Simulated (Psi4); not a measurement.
**CuF (SMILES [F][Cu]): MP2/def2-TZVPP**

What is the vertical ionisation energy of CuF at MP2/def2-TZVPP? 

Program for the calculation: Psi4 1.11.

1 further run of the same task is left out (set aside as unsound or not needed).

## (1) The structure to begin with

The species is CuF (2 atoms), meant as a singlet with charge 0. As SMILES, `[F][Cu]`. The shape is that of a PBE0-D4/def2-TZVP optimisation.

Bond lengths: F1–Cu2 1.765 Å.

## (2) The energy at MP2/def2-TZVPP

cuf.dat

```
memory 1600 MB

molecule system {
  F      0.751010    -0.268940     0.377080
  Cu    -0.751010     0.268940    -0.377080
  symmetry c1
}

set {
  basis def2-TZVPP
  puream true
  e_convergence 1e-09
  d_convergence 1e-08
  scf_type pk
  num_frozen_docc 6
  mp2_type conv
}

e, wfn = energy("mp2", return_wfn=True)
```

Launch:

```
$ psi4 cuf.dat cuf.out -n 1
```

cuf.out:

```text
[...]
  Running in c1 symmetry.
[...]
  Nuclear repulsion =   78.265944935116750
[...]
  Multiplicity = 1
[...]
  Nalpha       = 19
  Nbeta        = 19
[...]
    Number of basis functions: 95
[...]
   @RHF iter   1: -1736.25892808333674   -1.63552e+00   3.90222e-02 ADIIS/DIIS
[...]
   @RHF iter  14: -1738.41757020202522   -6.82121e-12   7.15142e-09 DIIS
[...]
    Orbital Energies [Eh]
    ---------------------
    Doubly Occupied:
       1A   -328.824270     2A    -40.851270     3A    -35.651916
       4A    -35.651916     5A    -35.647669     6A    -26.129371
       7A     -5.044807     8A     -3.359433     9A     -3.358277
      10A     -3.358277    11A     -1.395731    12A     -0.569277
      13A     -0.552137    14A     -0.552137    15A     -0.524800
      16A     -0.524800    17A     -0.463372    18A     -0.463372
      19A     -0.437830
[...]
  @RHF Final Energy: -1738.41757020202522
   => Energetics <=
    Nuclear Repulsion Energy =             78.2659449351167495
    One-Electron Energy =               -2586.6457093097442339
    Two-Electron Energy =                 769.9621941726022669
    Total Energy =                      -1738.4175702020252174
[...]
 Multipole Moments:
 ------------------------------------------------------------------------------------
     Multipole            Electronic (a.u.)      Nuclear  (a.u.)        Total (a.u.)
 ------------------------------------------------------------------------------------
 L = 1.  Multiply by 2.5417464519 to convert [e a0] to [Debye]
 Dipole X            :          0.0000000           -0.0000000            0.0000000
 Dipole Y            :          0.0000000            0.0000000            0.0000000
 Dipole Z            :         -3.1355471            0.6273555           -2.5081916
 Magnitude           :                                                    2.5081916
[...]
	SCS-MP2 Total Energy (a.u.)        : -1739.43442300450442
	SOS-MP2 Total Energy (a.u.)        : -1739.31494943819689
	SCSN-MP2 Total Energy (a.u.)       : -1739.04839063212921
[...]
	SOS-PI-MP2 Total Energy (a.u.)     : -1739.46451264422558
[...]
	MP2 Total Energy (a.u.)            : -1739.52380693109103
[...]
```

It took 5.1 s on 1 thread of Intel Xeon Platinum 8375C at 2.90GHz (Ice Lake), shared host; peak memory 0.54 GiB.

## (3) The doublet cation, same level

cuf.inp

```
memory 1600 mb

molecule {
  1 2
  F      0.751010    -0.268940     0.377080
  Cu    -0.751010     0.268940    -0.377080
  symmetry c1
}

set {
  basis           def2-TZVPP
  reference       uhf
  puream          true
  e_convergence   1e-09
  d_convergence   1e-08
  scf_type        pk
  num_frozen_docc 6
  mp2_type        conv
  maxiter         100
}

e_tot, wfn = energy('mp2', return_wfn=True)
```

Launch:

```
$ psi4 -n 1 cuf.inp cuf.out
```

cuf.out:

```text
[...]
  Running in c1 symmetry.
[...]
  Nuclear repulsion =   78.265944935116750
[...]
  Multiplicity = 2
[...]
  Nalpha       = 19
  Nbeta        = 18
[...]
    Number of basis functions: 95
[...]
   @UHF iter   1: -1735.81806645566439   -1.19465e+00   3.94476e-02 DIIS/ADIIS
[...]
   @UHF iter  18: -1738.07697322361582   -1.20508e-11   7.67736e-09 DIIS
[...]
   @S^2 Observed:                7.568866673E-01
[...]
    Orbital Energies [Eh]
    ---------------------
    Alpha Occupied:
       1A   -329.107311     2A    -41.132424     3A    -35.934660
       4A    -35.931490     5A    -35.930802     6A    -26.708164
       7A     -5.330266     8A     -3.651046     9A     -3.647203
      10A     -3.641488    11A     -1.982116    12A     -1.147178
      13A     -1.068292    14A     -1.038508    15A     -0.812595
      16A     -0.809784    17A     -0.809724    18A     -0.804315
      19A     -0.781587
    Alpha Virtual:
      20A     -0.202975    21A     -0.073356    22A     -0.069049
      23A     -0.027084    24A      0.027967    25A      0.059028
[...]
  @UHF Final Energy: -1738.07697322361582
   => Energetics <=
    Nuclear Repulsion Energy =             78.2659449351167495
    One-Electron Energy =               -2573.7280355318216607
    Two-Electron Energy =                 757.3851173730889741
    Total Energy =                      -1738.0769732236158234
  UHF NO Occupations:
  HONO-2 :   17  A 1.9986533
  HONO-1 :   18  A 1.9986519
[...]
 Multipole Moments:
 ------------------------------------------------------------------------------------
     Multipole            Electronic (a.u.)      Nuclear  (a.u.)        Total (a.u.)
 ------------------------------------------------------------------------------------
 L = 1.  Multiply by 2.5417464519 to convert [e a0] to [Debye]
 Dipole X            :          0.0000000           -0.0000000            0.0000000
 Dipole Y            :         -0.0000000            0.0000000           -0.0000000
 Dipole Z            :         -1.2077418            0.6273555           -0.5803863
 Magnitude           :                                                    0.5803863
[...]
	SCS-MP2 Total Energy (a.u.)        : -1739.01136169840902
	SOS-MP2 Total Energy (a.u.)        : -1738.97048920597467
	SCSN-MP2 Total Energy (a.u.)       : -1738.65568493650403
[...]
	SOS-PI-MP2 Total Energy (a.u.)     : -1739.03922120461766
[...]
	MP2 Total Energy (a.u.)            : -1739.09310668327771
[...]
```

Run time: 6.9 s. Hardware: 1 thread of Intel Xeon Platinum 8375C at 2.90GHz (Ice Lake), shared host; peak memory 0.55 GiB.

## (4) What came out

Level: MP2/def2-TZVPP, 6 core orbitals frozen.

| quantity | value |
| --- | --- |
| singlet CuF: total energy | -1739.52381 Eh |
| singlet CuF: HOMO energy (Hartree–Fock orbitals) | -11.91 eV |
| singlet CuF: LUMO energy (Hartree–Fock orbitals) | -0.05 eV |
| singlet CuF: HOMO–LUMO gap (Hartree–Fock orbitals) | 11.87 eV |
| singlet CuF: correlation energy (6 core orbitals frozen) | -1106.2 mEh |
| doublet cation: total energy | -1739.09311 Eh |
| doublet cation: HOMO energy (Hartree–Fock orbitals) (highest over α and β) | -21.02 eV |
| doublet cation: LUMO energy (Hartree–Fock orbitals) (lowest over α and β) | -6.70 eV |
| doublet cation: correlation energy (6 core orbitals frozen) | -1016.1 mEh |
| doublet cation: ⟨S²⟩ of the reference determinant | 0.757 |
| vertical ionisation energy (to the doublet cation) | 11.720 eV |

Removing an electron at fixed nuclei costs 11.72 eV (270 kcal/mol).
